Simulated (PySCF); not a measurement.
# BPH3Br (SMILES PBBr) at BP86/6-31G(d) (spherical functions)

What is the vertical singlet–triplet gap of BPH3Br at BP86/6-31G* (spherical functions)? Input form: a Python script.

The results are computed with PySCF 2.14.0.

## (1) The structure to begin with

The species is BPH3Br (6 atoms), meant as a singlet with charge 0. SMILES: `PBBr`. The shape is that of a GFN2-xTB optimisation. This is one conformer, not always the lowest.

Bond lengths: P1–B2 1.868 Å, B2–Br3 1.865 Å, P1–H4 1.379 Å, P1–H5 1.380 Å, B2–H6 1.173 Å. Angles: P1–B2–Br3 120.2°, P1–B2–H6 120.9°, Br3–B2–H6 118.3°, B2–P1–H4 101.0°, B2–P1–H5 101.3°, H4–P1–H5 96.7°.

## (2) The energy at BP86/6-31G(d) (spherical functions)

File geometry.xyz:

```xyz
6
BBrH3P
P     -1.048140     0.256160    -0.357290
B      0.444350    -0.389840     0.561360
Br     1.506080     0.771510     1.562750
H     -1.001700    -0.508820    -1.503720
H     -0.543730     1.412840    -0.914950
H      0.643140    -1.541840     0.651840
```

File calc.py:

```python
# PBBr
from pyscf import gto, dft

molecule = gto.M(
    atom='geometry.xyz',
    verbose=4,
    basis='6-31g*',
    max_memory=1860,
    charge=0,
)

calc0 = dft.RKS(molecule, xc='bp86')
calc0.conv_tol = 1e-10
calc0.grids.level = 8
calc0.kernel()
if not calc0.converged:
    calc0 = calc0.newton().run(calc0.mo_coeff, calc0.mo_occ)

e_tot = calc0.e_tot
print('Final energy', e_tot)
```

The run is started by

```sh
OMP_NUM_THREADS=1 python calc.py
```

What it wrote:

```text
PySCF version 2.14.0

[... 75 lines left out ...]
converged SCF energy = -2942.15316705426
Final energy -2942.153167054262
```

Wall time 18 s (1 thread of Intel Xeon Platinum 8488C (Sapphire Rapids), shared host); peak memory 0.39 GiB.

## (3) The triplet at the same level

File calc.py:

```python
from pyscf import gto, dft

system = gto.Mole()
system.atom = [
    ('P', (-1.048140, 0.256160, -0.357290)),
    ('B', (0.444350, -0.389840, 0.561360)),
    ('Br', (1.506080, 0.771510, 1.562750)),
    ('H', (-1.001700, -0.508820, -1.503720)),
    ('H', (-0.543730, 1.412840, -0.914950)),
    ('H', (0.643140, -1.541840, 0.651840)),
]
system.verbose = 3
system.spin = 2
system.max_memory = 1860
system.basis = '6-31g*'
system.build()

ks = dft.UKS(system, xc='bp86')
ks.conv_tol = 1e-10
ks.grids.level = 8
ks.kernel()
if not ks.converged:
    ks = ks.newton().run(ks.mo_coeff, ks.mo_occ)

e_final = ks.e_tot
print('Final energy', e_final)
```

The run is started by

```sh
OMP_NUM_THREADS=1 python calc.py
```

What it wrote:

```text
WARN: HOMO -0.137108976675012 >= LUMO -0.280603840827974

WARN: HOMO -0.0341968519513838 >= LUMO -0.182995016932678

WARN: HOMO -0.0939074337107169 >= LUMO -0.213530958746655

WARN: HOMO -0.103360699766801 >= LUMO -0.227783756937537

WARN: HOMO -0.102140781026815 >= LUMO -0.231018053389495

WARN: HOMO -0.100299851707297 >= LUMO -0.228628407024502

WARN: HOMO -0.102152909382539 >= LUMO -0.23025116322464

WARN: HOMO -0.102131756615971 >= LUMO -0.23015901786183

WARN: HOMO -0.102233075702124 >= LUMO -0.230147100053951

WARN: HOMO -0.102271980773875 >= LUMO -0.230155293542577

WARN: HOMO -0.102263414132767 >= LUMO -0.230149128234073

WARN: HOMO -0.102263657306388 >= LUMO -0.230149527474741

WARN: HOMO -0.102264880498576 >= LUMO -0.230149855390261

WARN: HOMO -0.102263911531875 >= LUMO -0.230149540825852

converged SCF energy = -2942.02225921053  <S^2> = 2.0035522  2S+1 = 3.0023672
Final energy -2942.022259210531
```

Run time: 36 s. Hardware: 1 thread of Intel Xeon Platinum 8488C (Sapphire Rapids), shared host; peak memory 0.41 GiB.

## (4) Summary of results

At BP86/6-31G* (spherical functions):

| quantity | value |
| --- | --- |
| singlet: total energy | -2942.15317 Eh |
| singlet: dipole moment | 1.12 D |
| singlet: HOMO energy | -6.39 eV |
| singlet: LUMO energy | -2.62 eV |
| singlet: HOMO–LUMO gap | 3.77 eV |
| triplet: total energy | -2942.02226 Eh |
| triplet: dipole moment | 2.08 D |
| triplet: HOMO energy (highest over α and β) | -2.78 eV |
| triplet: ⟨S²⟩ | 2.004 |
| vertical energy of the triplet above the singlet | 3.562 eV |

At this shape the triplet lies 3.56 eV (344 kJ/mol) above the singlet. Mulliken charges (singlet) run from -0.09 on P1 to +0.07 on H5; they depend strongly on the basis.
